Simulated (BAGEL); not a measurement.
# FH5P2Si (SMILES F[SiH](P)P): PBE0/6-31G(d) (density fitting with qzvpp-jkfit, spherical functions)

What is the energy change on altering one bond length of FH5P2Si at PBE0/6-31G* (density fitting with qzvpp-jkfit, spherical functions)? 

The results are computed with BAGEL 1.2.2.

## 1. The structure to begin with

FH5P2Si: 9 atoms, total charge 0, spin state singlet. SMILES: `F[SiH](P)P`. The shape comes from GFN2-xTB, which is rough for such elements, and wasn't checked as a minimum.

Bond lengths: F1–Si2 1.621 Å, Si2–P3 2.259 Å, Si2–P4 2.247 Å, Si2–H5 1.459 Å, P3–H6 1.388 Å, P3–H7 1.385 Å, P4–H8 1.384 Å, P4–H9 1.387 Å. Some angles: F1–Si2–P3 110.1°, F1–Si2–P4 104.8°, P3–Si2–P4 117.5°, F1–Si2–H5 102.2°, P3–Si2–H5 109.6°, P4–Si2–H5 111.4°, Si2–P3–H6 94.7°, Si2–P3–H7 93.6°, Si2–P4–H8 93.7°, Si2–P4–H9 95.9°.

## 2. The energy at PBE0/6-31G(d) (density fitting with qzvpp-jkfit, spherical functions)

The input, job.json:

```json
{ "bagel" : [

{
  "title" : "molecule",
  "basis" : "6-31gs.json",
  "df_basis" : "qzvpp-jkfit",
  "angstrom" : "true",
  "geometry" : [
    { "atom" : "F", "xyz" : [      -0.760290,       0.773220,      -1.722020 ] },
    { "atom" : "Si", "xyz" : [      -0.136480,      -0.299010,      -0.678160 ] },
    { "atom" : "P", "xyz" : [       1.800070,       0.487030,       0.180000 ] },
    { "atom" : "P", "xyz" : [      -1.805300,      -0.739370,       0.760640 ] },
    { "atom" : "H", "xyz" : [       0.139290,      -1.442590,      -1.540680 ] },
    { "atom" : "H", "xyz" : [       1.207560,       1.557580,       0.834590 ] },
    { "atom" : "H", "xyz" : [       2.085900,       1.253290,      -0.937600 ] },
    { "atom" : "H", "xyz" : [      -1.119530,      -1.769520,       1.381260 ] },
    { "atom" : "H", "xyz" : [      -1.411210,       0.179370,       1.721980 ] }
  ]
},

{ "title" : "ks", "xc_func" : "pbe0" },

{ "title" : "print", "file" : "orbitals.molden", "orbitals" : "true" }

]}
```

The basis set 6-31G* is read from a file made from the Basis Set Exchange's data (not shown).

The run is started by

```
BAGEL_NUM_THREADS=1 BAGEL job.json > job.out
```

The program printed:

```text
* using 1 threads per process

  ===============================================================
  ===============================================================

  *** Geometry ***

  { "atom" : "F", "xyz" : [     -1.436740,      1.461174,     -3.254146 ] },
  { "atom" : "Si", "xyz" : [     -0.257910,     -0.565047,     -1.281537 ] },
  { "atom" : "P", "xyz" : [      3.401639,      0.920353,      0.340151 ] },
  { "atom" : "P", "xyz" : [     -3.411523,     -1.397207,      1.437401 ] },
  { "atom" : "H", "xyz" : [      0.263220,     -2.726100,     -2.911463 ] },
  { "atom" : "H", "xyz" : [      2.281958,      2.943400,      1.577147 ] },
  { "atom" : "H", "xyz" : [      3.941780,      2.368375,     -1.771807 ] },
  { "atom" : "H", "xyz" : [     -2.115605,     -3.343908,      2.610203 ] },
  { "atom" : "H", "xyz" : [     -2.666800,      0.338960,      3.254071 ] },

  Number of auxiliary basis functions:      551

  Since a DF basis is specified, we compute 2- and 3-index integrals:
    o Being stored without compression. Storage requirement is 0.027 GB

  Number of basis functions:       78
  Number of electrons      :       58

    * METHOD: MOLECULE                             0.33

  *** Kohn-Sham DFT ***

    * Removing 15817 points whose weight is below 1.00e-10
    * Grid points: 118337

  === Nuclear Repulsion ===
   277.3062603611

       - DIIS with orbital gradients will be used.

  === KS iteration (pbe0 / 6-31gs.json) ===
      0      -1039.21756424          0.12820658           0.42
      1       -956.06673415          0.13976593           0.38
      2       -911.70531289          0.20476389           0.37
      3      -1036.94324836          0.15115053           0.37
      4      -1064.06252750          0.09441605           0.38
      5      -1067.74128180          0.07656491           0.38
      6      -1072.39821397          0.04468836           0.38
      7      -1055.72572744          0.09900398           0.38
      8      -1074.15610321          0.02672724           0.38
      9      -1074.53511888          0.00693463           0.38
     10      -1074.55965905          0.00140242           0.38
     11      -1074.56066844          0.00043624           0.39
     12      -1074.56076146          0.00023247           0.38
     13      -1074.56080099          0.00006813           0.39
     14      -1074.56080437          0.00001678           0.39
     15      -1074.56080457          0.00000279           0.39
     16      -1074.56080458          0.00000106           0.40
     17      -1074.56080458          0.00000038           0.40
     18      -1074.56080458          0.00000010           0.39
     19      -1074.56080458          0.00000003           0.39
     20      -1074.56080458          0.00000001           0.39
     21      -1074.56080458          0.00000000           0.39
    * SCF iteration converged.

    * Permanent dipole moment:
           (   -0.296486,     0.064030,    -0.426102) a.u.

    * METHOD: KS                                   9.11

    * METHOD: PRINT                                0.02

  ===============================================================
```

It took 9.6 s on 1 thread of Arm Neoverse V1, shared host; peak memory 0.48 GiB.

## 3. The distorted shape, same level

The input, dft.json:

```json
{ "bagel" : [

{
  "title" : "molecule",
  "basis" : "6-31gs.json",
  "df_basis" : "qzvpp-jkfit",
  "angstrom" : true,
  "geometry" : [
    { "atom" : "F", "xyz" : [   -0.286286,   -0.083213,   -2.245688 ] },
    { "atom" : "Si", "xyz" : [    0.337524,   -1.155443,   -1.201828 ] },
    { "atom" : "P", "xyz" : [    2.274074,   -0.369403,   -0.343668 ] },
    { "atom" : "P", "xyz" : [   -1.331296,   -1.595803,    0.236972 ] },
    { "atom" : "H", "xyz" : [    0.613294,   -2.299023,   -2.064348 ] },
    { "atom" : "H", "xyz" : [    1.207560,    1.557580,    0.834590 ] },
    { "atom" : "H", "xyz" : [    2.559904,    0.396857,   -1.461268 ] },
    { "atom" : "H", "xyz" : [   -0.645526,   -2.625953,    0.857592 ] },
    { "atom" : "H", "xyz" : [   -0.937206,   -0.677063,    1.198312 ] }
  ]
},
{
  "title" : "ks",
  "xc_func" : "pbe0"
},
{
  "title" : "print",
  "file" : "orbitals.molden",
  "orbitals" : true
}

]}
```

The basis set 6-31G* is read from a file made from the Basis Set Exchange's data (not shown).

The run is started by

```
BAGEL_NUM_THREADS=1 BAGEL dft.json > dft.out
```

The program printed:

```text
* using 1 threads per process

  ===============================================================
  ===============================================================

  *** Geometry ***

  { "atom" : "F", "xyz" : [     -0.541002,     -0.157250,     -4.243735 ] },
  { "atom" : "Si", "xyz" : [      0.637828,     -2.183471,     -2.271126 ] },
  { "atom" : "P", "xyz" : [      4.297377,     -0.698070,     -0.649438 ] },
  { "atom" : "P", "xyz" : [     -2.515785,     -3.015631,      0.447812 ] },
  { "atom" : "H", "xyz" : [      1.158958,     -4.344524,     -3.901052 ] },
  { "atom" : "H", "xyz" : [      2.281958,      2.943400,      1.577147 ] },
  { "atom" : "H", "xyz" : [      4.837517,      0.749951,     -2.761396 ] },
  { "atom" : "H", "xyz" : [     -1.219867,     -4.962332,      1.620614 ] },
  { "atom" : "H", "xyz" : [     -1.771063,     -1.279464,      2.264481 ] },

  Number of auxiliary basis functions:      551

  Since a DF basis is specified, we compute 2- and 3-index integrals:
    o Being stored without compression. Storage requirement is 0.027 GB

  Number of basis functions:       78
  Number of electrons      :       58

    * METHOD: MOLECULE                             0.33

  *** Kohn-Sham DFT ***

    * Removing 15153 points whose weight is below 1.00e-10
    * Grid points: 119001

  === Nuclear Repulsion ===
   273.7249767149

       - DIIS with orbital gradients will be used.

  === KS iteration (pbe0 / 6-31gs.json) ===
      0      -1039.38995722          0.12639123           0.43
      1       -960.91473712          0.14188404           0.39
      2       -917.34496411          0.19519598           0.40
      3      -1043.79842290          0.14725024           0.38
      4      -1066.06760539          0.08718911           0.39
      5      -1069.36895653          0.06431571           0.40
      6      -1069.08545706          0.05254560           0.40
      7      -1057.33418580          0.11673274           0.40
      8      -1072.77418261          0.03321983           0.41
      9      -1074.26583738          0.01345949           0.39
     10      -1074.30562793          0.01168824           0.39
     11      -1074.43364281          0.00354977           0.40
     12      -1074.44546244          0.00072509           0.40
     13      -1074.44591138          0.00030131           0.38
     14      -1074.44600118          0.00008600           0.39
     15      -1074.44600839          0.00002091           0.39
     16      -1074.44600828          0.00002545           0.38
     17      -1074.44600862          0.00000564           0.39
     18      -1074.44600865          0.00000114           0.39
     19      -1074.44600865          0.00000024           0.40
     20      -1074.44600865          0.00000007           0.40
     21      -1074.44600865          0.00000002           0.39
     22      -1074.44600865          0.00000001           0.39
    * SCF iteration converged.

    * Permanent dipole moment:
           (   -0.394589,     0.417697,    -0.190726) a.u.

    * METHOD: KS                                   9.68

    * METHOD: PRINT                                0.02

  ===============================================================
```

Wall time 10 s (1 thread of Arm Neoverse V1, shared host); peak memory 0.48 GiB.

## 4. Outcome

At PBE0/6-31G* (density fitting with qzvpp-jkfit, spherical functions):

| quantity | value |
| --- | --- |
| first shape: total energy | -1074.56080 Eh |
| first shape: dipole moment | 1.33 D |
| first shape: HOMO energy | -7.48 eV |
| first shape: LUMO energy | -0.20 eV |
| first shape: HOMO–LUMO gap | 7.28 eV |
| distorted shape: total energy | -1074.44601 Eh |
| distorted shape: dipole moment | 1.54 D |
| distorted shape: HOMO energy | -7.50 eV |
| distorted shape: LUMO energy | -3.53 eV |
| distorted shape: HOMO–LUMO gap | 3.97 eV |
| energy change with the P3–H6 bond stretched from 1.388 to 2.498 Å | 3.124 eV |

One bond (distorted shape) is far stretched, which a spin-restricted single reference describes badly; a broken-symmetry solution may lie lower. With the P3–H6 bond stretched from 1.388 to 2.498 Å the energy rises by 3.12 eV (301 kJ/mol). The first shape isn't relaxed at this level, so the change isn't measured from a minimum. A restricted reference can't describe the breaking bond well at this length.
